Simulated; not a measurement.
# Al6FeCo5: properties of a relaxed candidate, part 2 of 2

The task, for Al6FeCo5: get its elastic tensor and see how the gap depends on the level of theory.

DFT PBE, scalar-relativistic, plane waves, PAW. Earlier steps stand in the parts before.

## (3) Level of theory: PBEsol

input.yaml

```yaml
crystal:
  lattice:
    - [4.0366732735, 0.0, 0.0]
    - [0.0, 4.0366732735, 0.0]
    - [0.0, 0.0, 8.5544894713]
  atoms:
    - { symbol: Al, position: [0.5, 0.0, 0.0] }
    - { symbol: Al, position: [0.5, 0.0, 0.335637247] }
    - { symbol: Al, position: [0.5, 0.0, 0.664362753] }
    - { symbol: Al, position: [0.0, 0.5, 0.0] }
    - { symbol: Al, position: [0.0, 0.5, 0.335637247] }
    - { symbol: Al, position: [0.0, 0.5, 0.664362753] }
    - { symbol: Fe, position: [0.5, 0.5, 0.5] }
    - { symbol: Co, position: [0.5, 0.5, 0.1658483746] }
    - { symbol: Co, position: [0.5, 0.5, 0.8341516254] }
    - { symbol: Co, position: [0.0, 0.0, 0.1659197441] }
    - { symbol: Co, position: [0.0, 0.0, 0.5] }
    - { symbol: Co, position: [0.0, 0.0, 0.8340802559] }
basis:
  ecutwfc: 420
kpoints:
  mp_grid: { grid: [10, 10, 6] }
  band_path:
    path:
      - [[0.0, 0.0, 0.0], [0.0, 0.5, 0.0], [0.5, 0.5, 0.0], [0.0, 0.0, 0.0], [0.0, 0.0, 0.5], [0.0, 0.5, 0.5], [0.5, 0.5, 0.5], [0.0, 0.0, 0.5]]
      - [[0.0, 0.5, 0.0], [0.0, 0.5, 0.5]]
      - [[0.5, 0.5, 0.0], [0.5, 0.5, 0.5]]
    npoints: 10
hamiltonian:
  xc: pbesol
scf:
  occupations: { method: gaussian, width: 0.1 }
  n_extra_bands: 30
output:
  forces: true
  stress: true
  eigenvalues: true
  populations: true
  dos: { projected: true, de: 0.02, nscf_kmesh: { grid: [12, 12, 8] } }
  bader: false
  write_density: true
  write_potential: true
  elf: true
  volumetric_format: npy
```

Started as:

```
> dft run input.yaml --threads 4 --pin off --max-ram 8192MiB --backend cpu --events-out ev --progress --plain --runs-dir out
```

The program printed:

```text
Warning: RAYON_NUM_THREADS=4 ignored (pool sized by the plan → 4); use --threads N
scf.n_extra_bands = 30 over 60 filled bands (N_el = 119.0): the run solves 90 bands
Engine: dft, x86_64-unknown-linux-gnu
Pseudopotentials: kind: paw
Pseudopotential: Al, paw, valence charge 3, recommended cutoff 420 eV (normal), Al.paw
Pseudopotential: Fe, paw, valence charge 16, recommended cutoff 420 eV (normal), Fe.paw
Pseudopotential: Co, paw, valence charge 17, recommended cutoff 420 eV (normal), Co.paw
Functional definition: PBEsol
  exchange = pbesol_x
  correlation = pbesol_c
Crystal: 12 atoms, lattice volume = 139.393 Å³
Basis set: ecut = 420 eV, 2733 PW (Γ), exchange–correlation on 54×54×120 points (8 copies of the dense FFT grid, shifted against one another)
Bands: 90, of which v1, the nominal top of the filled ones, is band 60 counted from 1 (59 counted from 0)
Symmetry: 16 space group operations
Space group: P4/mmm (ITA 123), of the structure as read, at distance tolerance 5.2e-5 Å
k-points: 84 of 600
Non-local potential: Al, projectors of the file, l = 0: 2, l = 1: 2, l = 2: 1
Non-local potential: Fe, projectors of the file, l = 0: 3, l = 1: 2, l = 2: 3, l = 3: 1
Non-local potential: Co, projectors of the file, l = 0: 3, l = 1: 2, l = 2: 3, l = 3: 1
PAW form: soft (Blöchl's): semilocal exchange-correlation on the pseudo side does not see the compensation charge
PAW frozen core: Al, regenerated for the run's functional, and the local potential with it (the file was generated under x = pbe(κ = 0.804, μ = 0.2195149727645171), c = pbe(β = 0.06672455060314922))
PAW frozen core: Fe, regenerated for the run's functional, and the local potential with it (the file was generated under x = pbe(κ = 0.804, μ = 0.2195149727645171), c = pbe(β = 0.06672455060314922))
PAW frozen core: Co, regenerated for the run's functional, and the local potential with it (the file was generated under x = pbe(κ = 0.804, μ = 0.2195149727645171), c = pbe(β = 0.06672455060314922))
PAW one-centre angular grid: Al, 110 points (default); XC on 64 Gauss nodes
PAW one-centre angular grid: Fe, 590 points (default); XC on 64 Gauss nodes
PAW one-centre angular grid: Co, 590 points (default); XC on 64 Gauss nodes
Initial density: superposition of atomic densities (neutral atoms: chi_scale 0, normalization atom), corrected by the library's trained network
Initial wavefunctions: pseudopotential atomic-orbital guess
Functional: x = pbesol(κ = 0.804, μ = 0.12345679012345678), c = pbesol(β = 0.046)
SCF iter   1: F=—  HF=-33068.125403 eV  |F-HF|=—  |Δ(HF+E_count)|=         —  Δρ=2.73e-2  dr2=8.78e-1  ethr=1.77e-3  ⟨swp⟩=4.9  Hψ=29328  notcnv=0  defer=863
preconditioner: auto → Kerker (q_TF=auto, 2.657 Å⁻¹)  [metal: Δε(μ)=0.015 eV  Ē_g=9.240 eV  σ=0.100 eV  W_gap=0.08  n_scr=46 (ndim 8)  ℏωp=26.5 eV  f_vac=0.000  D(μ)=3.26/eV (n_scr^D=16)]
SCF iter   2: F=—  HF=-33068.065086 eV  |F-HF|=—  |Δ(HF+E_count)|=   6.03e-2  Δρ=1.02e-2  dr2=1.95e-1  ethr=7.38e-4  ⟨swp⟩=2.0  Hψ=9310  notcnv=0  defer=1900
SCF iter   3: F=—  HF=-33068.053974 eV  |F-HF|=—  |Δ(HF+E_count)|=   1.11e-2  Δρ=1.98e-3  dr2=2.62e-2  ethr=1.64e-4  ⟨swp⟩=1.0  Hψ=5610  notcnv=0  defer=1900
SCF iter   4: F=—  HF=-33068.052268 eV  |F-HF|=—  |Δ(HF+E_count)|=   1.71e-3  Δρ=5.42e-4  dr2=3.29e-3  ethr=2.20e-5  ⟨swp⟩=1.0  Hψ=5609  notcnv=0  defer=1900
SCF iter   5: F=—  HF=-33068.051927 eV  |F-HF|=—  |Δ(HF+E_count)|=   3.40e-4  Δρ=2.33e-4  dr2=1.77e-4  ethr=2.77e-6  ⟨swp⟩=1.9  Hψ=6185  notcnv=0  defer=1900
SCF iter   6: F=—  HF=-33068.051926 eV  |F-HF|=—  |Δ(HF+E_count)|=   1.31e-6  Δρ=1.13e-4  dr2=2.74e-5  ethr=1.49e-7  ⟨swp⟩=2.3  Hψ=8179  notcnv=0  defer=1900
SCF iter   7: F=—  HF=-33068.051853 eV  |F-HF|=—  |Δ(HF+E_count)|=   7.28e-5  Δρ=2.47e-5  dr2=8.78e-7  ethr=2.31e-8  ⟨swp⟩=2.1  Hψ=7247  notcnv=0  defer=1900
SCF iter   8: F=—  HF=-33068.051853 eV  |F-HF|=—  |Δ(HF+E_count)|=   1.69e-7  Δρ=1.71e-5  dr2=4.01e-7  ethr=8.40e-11  ⟨swp⟩=16.6  Hψ=59698  notcnv=0
SCF iter   9: F=-33068.051853 eV  HF=-33068.051853 eV  |F-HF|=1.70e-8  |Δ(HF+E_count)|=   4.63e-8  Δρ=3.97e-6  dr2=1.76e-8  ethr=8.40e-11  ⟨swp⟩=6.0  Hψ=36510  notcnv=0
SCF 1 converged in 9 iterations: F = -33068.051853 eV  dr2 = 1.76e-8
NSCF: frozen V_eff on 93 k-points
NSCF: frozen V_eff on 140 k-points
SCF converged after 9 iterations
Free energy (F): -33068.051853 eV
Harris-Foulkes:  -33068.051853 eV  (|F-HF|=1.70e-8)
Internal energy: -33068.035691 eV  (E = F + TS)
E sigma→0 (E₀):  -33068.043772 eV
Entropy (-TS):   -0.016162 eV (-1.347 meV/atom)
Fermi energy:    14.131321 eV
--- Per-component energies (eV) ---
  E_band       = -1671.548468
  E_kinetic    = 2800.842927
  E_local      = -21120.367142  (includes V_loc(G=0)·N_el)
  E_nonlocal   = 2568.760124
  E_hartree    = 9112.071503
  E_xc         = -1154.750703
  E_vxc        = -1365.198345  (∫ρ·V_xc dr)
  E_paw        = -11489.882874  (= ΣΔE_a)
  E_vpaw       = -2779.724508  (= ΣTr[D̂ρ^β])
  E_aug_tail   = 0.000978  (compensation charges beyond the density's cutoff)
  E_ewald      = -13785.946636
  E_core_change = 1.236132  (= ΣΔE_core)
  E_smearing   = -0.016162  (= −TS)
  E_closure    = -0.000000  (closes the sum)
  Σ components = -33068.051853   (vs F -33068.051853, Δ=0.00e0)
--- Forces (eV/Å), atoms counted from 1 ---
  atom   1  Al    -0.00000000     0.00000000     0.00000000
  atom   2  Al     0.00000000     0.00000000    -0.00419127
  atom   3  Al     0.00000000     0.00000000     0.00419127
  atom   4  Al    -0.00000000     0.00000000     0.00000000
  atom   5  Al     0.00000000     0.00000000    -0.00419127
  atom   6  Al     0.00000000     0.00000000     0.00419127
  atom   7  Fe     0.00000000    -0.00000000     0.00000000
  atom   8  Co     0.00000000     0.00000000    -0.00082644
  atom   9  Co     0.00000000     0.00000000     0.00082644
  atom  10  Co    -0.00000000     0.00000000    -0.00744820
  atom  11  Co     0.00000000     0.00000000     0.00000000
  atom  12  Co    -0.00000000     0.00000000     0.00744820
  max |Σ_I F_I| component: 1.08e-19 eV/Å
--- Stress (GPa, compression-positive) ---
       -5.628969       0.000000       0.000000
        0.000000      -5.628969       0.000000
        0.000000       0.000000      -5.595533
  P = ⅓ Tr σ = -5.6178 GPa (-56.178 kbar)
--- Band table (eV; the first three rows and the last of 84) ---
  k-point 0: bands = ["-80.1443", "-80.1426", "-80.1200", "-80.1183", "-80.0338", "-71.7084", "-43.6143", "-43.6031", "-43.6031", "-43.6011", "-43.6011", "-43.5919", "-43.5835", "-43.5638", "-43.5620", "-43.5620", "-43.5602", "-43.5602", "-43.4864", "-43.4864", "-43.4793", "-37.9605", "-37.9476", "-37.9476", "3.3070", "5.3453", "5.3619", "9.1105", "10.0265", "10.0824", "10.1462", "10.1567", "10.5701", "10.5701", "10.6963", "10.6963", "11.2738", "11.3757", "11.4057", "11.6941", "11.6941", "11.7624", "11.9371", "12.7939", "12.7939", "12.8543", "12.8543", "13.0702", "13.0702", "13.1490", "13.3217", "13.5125", "13.5753", "13.7083", "13.7083", "13.9863", "14.0548", "14.0746", "14.5961", "14.9544", "15.2040", "15.4205", "15.4205", "15.4928", "15.4928", "16.6655", "16.7959", "17.0632", "17.8847", "18.0778", "18.3835", "20.2827", "20.2827", "20.3221", "21.2074", "21.2579", "21.7145", "21.7145", "21.8411", "21.8411", "22.7966", "22.7966", "22.8079", "22.8202", "22.8304", "22.8304", "23.1362", "23.1612", "25.2935", "25.4937"]
  k-point 1: bands = ["-80.1443", "-80.1426", "-80.1200", "-80.1183", "-80.0338", "-71.7084", "-43.6143", "-43.6031", "-43.6031", "-43.6011", "-43.6011", "-43.5919", "-43.5840", "-43.5632", "-43.5620", "-43.5620", "-43.5602", "-43.5602", "-43.4864", "-43.4864", "-43.4795", "-37.9605", "-37.9476", "-37.9476", "3.3654", "4.7454", "6.0532", "9.1433", "9.3935", "9.8232", "10.2576", "10.5114", "10.5114", "10.7317", "10.7942", "10.7942", "11.3253", "11.3901", "11.4125", "11.6026", "11.6026", "11.7171", "11.9683", "12.7198", "12.7490", "12.7490", "12.9771", "12.9771", "13.1443", "13.1443", "13.5133", "13.5744", "13.6826", "13.6826", "13.7253", "13.9866", "14.0548", "14.0746", "14.5962", "14.7897", "14.8859", "14.8859", "15.6085", "16.0287", "16.0287", "16.6643", "16.7904", "17.0547", "17.8780", "18.0967", "18.3932", "19.7274", "20.3661", "20.3661", "20.5178", "20.8241", "20.8241", "22.1180", "22.1180", "22.1241", "22.7532", "22.8784", "22.8849", "22.8849", "23.1562", "23.5767", "23.5767", "23.6874", "24.4070", "26.5208"]
  k-point 2: bands = ["-80.1443", "-80.1426", "-80.1199", "-80.1183", "-80.0338", "-71.7084", "-43.6144", "-43.6031", "-43.6031", "-43.6011", "-43.6011", "-43.5919", "-43.5850", "-43.5620", "-43.5620", "-43.5619", "-43.5602", "-43.5602", "-43.4864", "-43.4864", "-43.4797", "-37.9605", "-37.9476", "-37.9476", "3.5391", "4.2387", "6.8308", "8.5442", "9.2390", "9.5983", "10.3962", "10.4531", "10.4531", "10.9689", "10.9689", "11.0904", "11.3625", "11.4015", "11.4015", "11.4285", "11.5363", "11.6369", "12.0109", "12.2562", "12.7005", "12.7005", "13.1634", "13.1634", "13.3549", "13.3549", "13.5150", "13.5724", "13.6377", "13.6377", "13.9871", "14.0550", "14.0744", "14.0802", "14.3582", "14.3582", "14.5963", "14.6910", "16.3839", "16.5135", "16.5135", "16.6606", "16.7788", "17.0392", "17.8670", "18.1321", "18.4200", "18.5955", "20.0329", "20.1116", "20.1116", "20.6091", "20.6091", "21.5082", "21.5082", "22.7103", "22.9304", "23.1447", "23.1515", "23.7611", "24.1038", "24.1038", "24.3739", "24.3739", "24.6785", "25.4527"]
  k-point 83: bands = ["-80.1439", "-80.1423", "-80.1203", "-80.1187", "-80.0338", "-71.7084", "-43.6136", "-43.6072", "-43.6072", "-43.6048", "-43.6048", "-43.5914", "-43.5858", "-43.5617", "-43.5589", "-43.5589", "-43.5571", "-43.5571", "-43.4868", "-43.4868", "-43.4798", "-37.9602", "-37.9484", "-37.9484", "7.8399", "7.8399", "7.9337", "7.9337", "8.1843", "8.2036", "8.2399", "8.3926", "9.1181", "9.1181", "11.2840", "11.2947", "11.6596", "11.6961", "11.6961", "11.7425", "12.0187", "12.0214", "12.1491", "12.2667", "12.4425", "12.4425", "12.5679", "12.5679", "12.6600", "12.6664", "12.7106", "12.7599", "12.8602", "12.9115", "12.9115", "13.3701", "13.3968", "13.3968", "13.7436", "13.7436", "14.0998", "14.1937", "14.4383", "14.4414", "14.7944", "14.9172", "16.8583", "16.8800", "17.9736", "17.9736", "21.0188", "21.0188", "21.2640", "21.2640", "21.8388", "21.8617", "21.9942", "22.0192", "25.6556", "25.6556", "25.7636", "25.7636", "26.0718", "26.0754", "26.1248", "26.1674", "26.1674", "26.3052", "26.3052", "26.3264"]
--- Löwdin populations: 12 sites ---
  site symbol       q [e]
     0     Al      3.1962
     1     Al      3.1678
     2     Al      3.1678
     3     Al      3.1962
     4     Al      3.1678
     5     Al      3.1678
     6     Fe     15.7842
     7     Co     16.6145
     8     Co     16.6145
     9     Co     16.6245
    10     Co     16.6152
    11     Co     16.6245
  spilling = 0.008899 (of n_electrons = 119.000000)
```

Wall time 40 s (4 threads of AMD EPYC 7B13 (Zen 3), shared host); peak memory 1.5 GiB.

Site by site:

```csv
atom,Löwdin electrons
Al1,3.20
Al2,3.17
Al3,3.17
Al4,3.20
Al5,3.17
Al6,3.17
Fe7,15.78
Co8,16.61
Co9,16.61
Co10,16.62
Co11,16.62
Co12,16.62
```

The Löwdin counts miss 1.06 of the 119 electrons, which the atomic orbitals do not span, so they are no charges.

bands.tsv at the labelled points (eV, zero at the Fermi level; the bands nearest the Fermi level):

| point | band 57 | band 58 | band 59 | band 60 | band 61 | band 62 | band 63 | band 64 |
| --- | --- | --- | --- | --- | --- | --- | --- | --- |
| Γ | -0.08 | -0.06 | 0.47 | 0.82 | 1.07 | 1.29 | 1.29 | 1.36 |
| X | -0.94 | -0.77 | -0.70 | -0.68 | 1.91 | 1.99 | 2.03 | 2.04 |
| M | -0.91 | -0.76 | -0.29 | -0.29 | 0.18 | 0.18 | 0.26 | 0.28 |
| Γ | -0.08 | -0.06 | 0.47 | 0.82 | 1.07 | 1.29 | 1.29 | 1.36 |
| Z | -0.14 | -0.08 | -0.06 | 0.08 | 0.47 | 0.54 | 2.53 | 2.59 |
| R | -0.87 | -0.86 | -0.41 | -0.20 | 0.45 | 0.71 | 2.48 | 2.58 |
| A | -0.73 | -0.73 | -0.39 | -0.39 | -0.03 | 0.06 | 0.31 | 0.31 |
| Z | -0.14 | -0.08 | -0.06 | 0.08 | 0.47 | 0.54 | 2.53 | 2.59 |
| X | -0.94 | -0.77 | -0.70 | -0.68 | 1.91 | 1.99 | 2.03 | 2.04 |
| R | -0.87 | -0.86 | -0.41 | -0.20 | 0.45 | 0.71 | 2.48 | 2.58 |
| M | -0.91 | -0.76 | -0.29 | -0.29 | 0.18 | 0.18 | 0.26 | 0.28 |
| A | -0.73 | -0.73 | -0.39 | -0.39 | -0.03 | 0.06 | 0.31 | 0.31 |

States per cell in windows of 1 eV, from dos.tsv and pdos.tsv (zero at the Fermi level):

| from | to | total | Al 3s | Al 3p | Fe 3d | Co 4s | Co 3d |
| --- | --- | --- | --- | --- | --- | --- | --- |
| -8 | -7 | 1.98 | 0.66 | 0.85 | 0.02 | 0.27 | 0.08 |
| -7 | -6 | 2.70 | 1.00 | 1.08 | 0.05 | 0.22 | 0.24 |
| -6 | -5 | 3.68 | 1.11 | 1.34 | 0.15 | 0.18 | 0.80 |
| -5 | -4 | 3.73 | 0.66 | 1.43 | 0.20 | 0.21 | 1.13 |
| -4 | -3 | 7.97 | 0.48 | 2.73 | 0.52 | 0.34 | 3.72 |
| -3 | -2 | 12.90 | 0.10 | 2.91 | 1.11 | 0.06 | 8.45 |
| -2 | -1 | 20.33 | 0.05 | 1.08 | 1.35 | 0.29 | 17.15 |
| -1 | 0 | 14.61 | 0.04 | 0.87 | 3.97 | 0.11 | 9.25 |
| 0 | 1 | 6.37 | 0.11 | 1.15 | 0.94 | 0.18 | 3.76 |
| 1 | 2 | 4.16 | 0.23 | 1.38 | 0.62 | 0.10 | 1.50 |
| 2 | 3 | 2.05 | 0.14 | 0.83 | 0.15 | 0.16 | 0.47 |
| 3 | 4 | 4.44 | 0.75 | 0.87 | 0.22 | 0.95 | 0.79 |
| 4 | 5 | 5.20 | 1.57 | 1.46 | 0.21 | 0.49 | 0.78 |
| 5 | 6 | 4.81 | 1.21 | 1.77 | 0.14 | 0.46 | 0.48 |

Below -8 eV lie 51 or so more states.

Density in a lattice plane of the grid's cell (edges 4.04 and 8.55 Å, at 0.500 of the third edge), which holds Al and Fe and Co.

Ten even steps from ' ' (0.06 e/Å³) to '@' (37.41 e/Å³):
```
                        
            ..          
          ==@@==        
          ::**::        
                        
                        
                        
                        
          ..::..        
          ==##==        
          ..::..        
                        
                        
                        
                        
          ::**::        
          ==@@==        
            ..          
                        
                        
```
Columns run along the first of these edges and rows up along the second, over one cell in 12 and 20 even steps from the bottom left corner. Atoms in the plane (fractional): Al at (0.00, 0.00), Al at (0.00, 0.34), Al at (0.00, 0.66), Fe at (0.50, 0.50), Co at (0.50, 0.17), Co at (0.50, 0.83).

ELF in the same plane.

Ten even steps from '0' (0.02) to '9' (0.96):
```
003431113430
344323432344
543228982234
554227972245
234322222343
002543234520
002543334520
014421112441
454235553245
553237873235
454235553245
014421112441
002543334520
002543234520
234322222343
554227972245
543228982234
344323432344
003431113430
101544444510
```
Columns run along the first of these edges and rows up along the second, over one cell in 12 and 20 even steps from the bottom left corner. Atoms in the plane (fractional): Al at (0.00, 0.00), Al at (0.00, 0.34), Al at (0.00, 0.66), Fe at (0.50, 0.50), Co at (0.50, 0.17), Co at (0.50, 0.83).

Both are smooth fields of the valence electrons: close to the nuclei they are not physical.

Outside the cores ELF peaks at 0.53 beside Al, off the lines to its neighbours, 1.1 Å from Al; 0.52 in the shell around Al, 1.1 Å from Al.

## (4) A run with other settings

Changes to input.yaml since step 3:

```diff
@@ -22,23 +22,11 @@
   mp_grid: { grid: [10, 10, 6] }
-  band_path:
-    path:
-      - [[0.0, 0.0, 0.0], [0.0, 0.5, 0.0], [0.5, 0.5, 0.0], [0.0, 0.0, 0.0], [0.0, 0.0, 0.5], [0.0, 0.5, 0.5], [0.5, 0.5, 0.5], [0.0, 0.0, 0.5]]
-      - [[0.0, 0.5, 0.0], [0.0, 0.5, 0.5]]
-      - [[0.5, 0.5, 0.0], [0.5, 0.5, 0.5]]
-    npoints: 10
 hamiltonian:
   xc: pbesol
+  hubbard: { sites: [{ species: Co, l: d, u_eff: 40.0 }] }
 scf:
   occupations: { method: gaussian, width: 0.1 }
-  n_extra_bands: 30
+  max_iter: 50
 output:
   forces: true
+  eigenvalues: true
   stress: true
-  eigenvalues: true
-  populations: true
-  dos: { projected: true, de: 0.02, nscf_kmesh: { grid: [12, 12, 8] } }
-  bader: false
-  write_density: true
-  write_potential: true
-  elf: true
-  volumetric_format: npy
```

Started as:

```
> dft run input.yaml --threads 4 --pin off --max-ram 8192MiB --backend cpu --events-out ev --progress --plain --runs-dir out
```

The program printed, cut to the lines that bear on the results:

```text
Warning: RAYON_NUM_THREADS=4 ignored (pool sized by the plan → 4); use --threads N
Al: projections on atomic orbitals take those of the free atom [Ne] 3s2 3p1, of charge +0.00 (hamiltonian.pseudopotentials.projection_atoms); the dataset's partial waves leave at most 3.3e-8 of an orbital's norm unspanned inside its sphere
Fe: projections on atomic orbitals take those of the free atom [Ne] 3s2 3p6 3d6 4s2, of charge +0.00 (hamiltonian.pseudopotentials.projection_atoms); the dataset's partial waves leave at most 1.1e-6 of an orbital's norm unspanned inside its sphere
Co: projections on atomic orbitals take those of the free atom [Ne] 3s2 3p6 3d7 4s2, of charge +0.00 (hamiltonian.pseudopotentials.projection_atoms); the dataset's partial waves leave at most 1.4e-6 of an orbital's norm unspanned inside its sphere
[...]
[... 1 set-up line as earlier in the session ...]
[...]
SCF converged after 17 iterations
Free energy (F): -32961.174079 eV
[...]
E sigma→0 (E₀):  -32961.164779 eV
Entropy (-TS):   -0.018599 eV (-1.550 meV/atom)
Fermi energy:    11.726911 eV
[...]
--- Forces (eV/Å), atoms counted from 1 ---
  atom   1  Al    -0.00000000     0.00000000     0.00000000
  atom   2  Al     0.00000000     0.00000000    -0.46559860
  atom   3  Al     0.00000000     0.00000000     0.46559860
  atom   4  Al     0.00000000     0.00000000     0.00000000
  atom   5  Al     0.00000000     0.00000000    -0.46559860
  atom   6  Al     0.00000000     0.00000000     0.46559860
  atom   7  Fe     0.00000000     0.00000000     0.00000000
  atom   8  Co     0.00000000     0.00000000     0.27296050
[...]
--- Stress (GPa, compression-positive) ---
       -9.677554       0.000000       0.000000
        0.000000      -9.677554       0.000000
        0.000000       0.000000     -10.140697
  P = ⅓ Tr σ = -9.8319 GPa (-98.319 kbar)
--- Band table (eV; the first three rows and the last of 84) ---
[...]
Occupation matrices written to <dir>
```

Run time: 23 s. Hardware: 4 threads of AMD EPYC 7B13 (Zen 3), shared host; peak memory 1.5 GiB.

## (5) A look at that input

The program finished normally, with warnings (filled band counts differ across k points). That alone doesn't make the input a sound one.

Look at the input: hamiltonian.hubbard.sites is [{species: Co, l: d, u_eff: 40.0}]. The U is far outside the few eV that correlated shells need; it reshapes the shell's occupations.

The way back: delete hamiltonian.hubbard.sites.

| run | ending | energy change | pressure (GPa) | gap (eV) | force (eV/Å) | cycles | time |
| --- | --- | --- | --- | --- | --- | --- | --- |
| step 3 | converged | 0 | -5.6 | 0.00 | 0.01 | 9 | 40 s |
| altered | converged | +8.91 eV/atom (Hubbard term changed: no physical gain or loss) | -9.8 | 0.00 | 0.47 | 17 | 23 s |

Changing the Hubbard U moves the energy by +8.91 eV/atom, and the pressure goes from -5.6 to -9.8 GPa and the largest force goes from 0.01 to 0.47 eV/Å. The U term adds an energy of its own, so the shift says nothing about which run is better.

## (6) Comparison of the levels of theory

| level | gap (eV) | pressure (GPa) | CPU time | against the first |
| --- | --- | --- | --- | --- |
| PBE | 0.00 | 0.0 | 2.6 min | × 1 |
| PBEsol | 0.00 | -5.6 | 2.6 min | × 1 |

All at the geometry relaxed with the first.

## (7) Summary of results

What follows sums up all 2 parts.

| quantity | value |
| --- | --- |
| C11, C12, C44 (relaxed-ion) | 349, 65, 141 GPa |
| C33, C13, C66 (relaxed-ion) | 297, 118, 87 GPa |
| B, G, E (Hill) (relaxed-ion) | 177, 117, 287 GPa |
| Poisson ratio (relaxed-ion) | 0.23 |
| Debye temperature | 637 K |
| gap (PBEsol) | none (metal) |
| states at the Fermi level (PBEsol) | 2.95 per eV per cell |

In words: It is stable against strain: the least eigenvalue of C is 87 GPa. B/G = 1.52 lies under 1.75, which by Pugh's rule of thumb suggests brittle behaviour; Young's modulus ranges from about 225 to 334 GPa with direction. All levels find a metal. At this fixed cell PBEsol gives -5.6 GPa, so it would relax to a smaller volume. The final runs have no spin polarisation, so a magnetic state may lie lower.
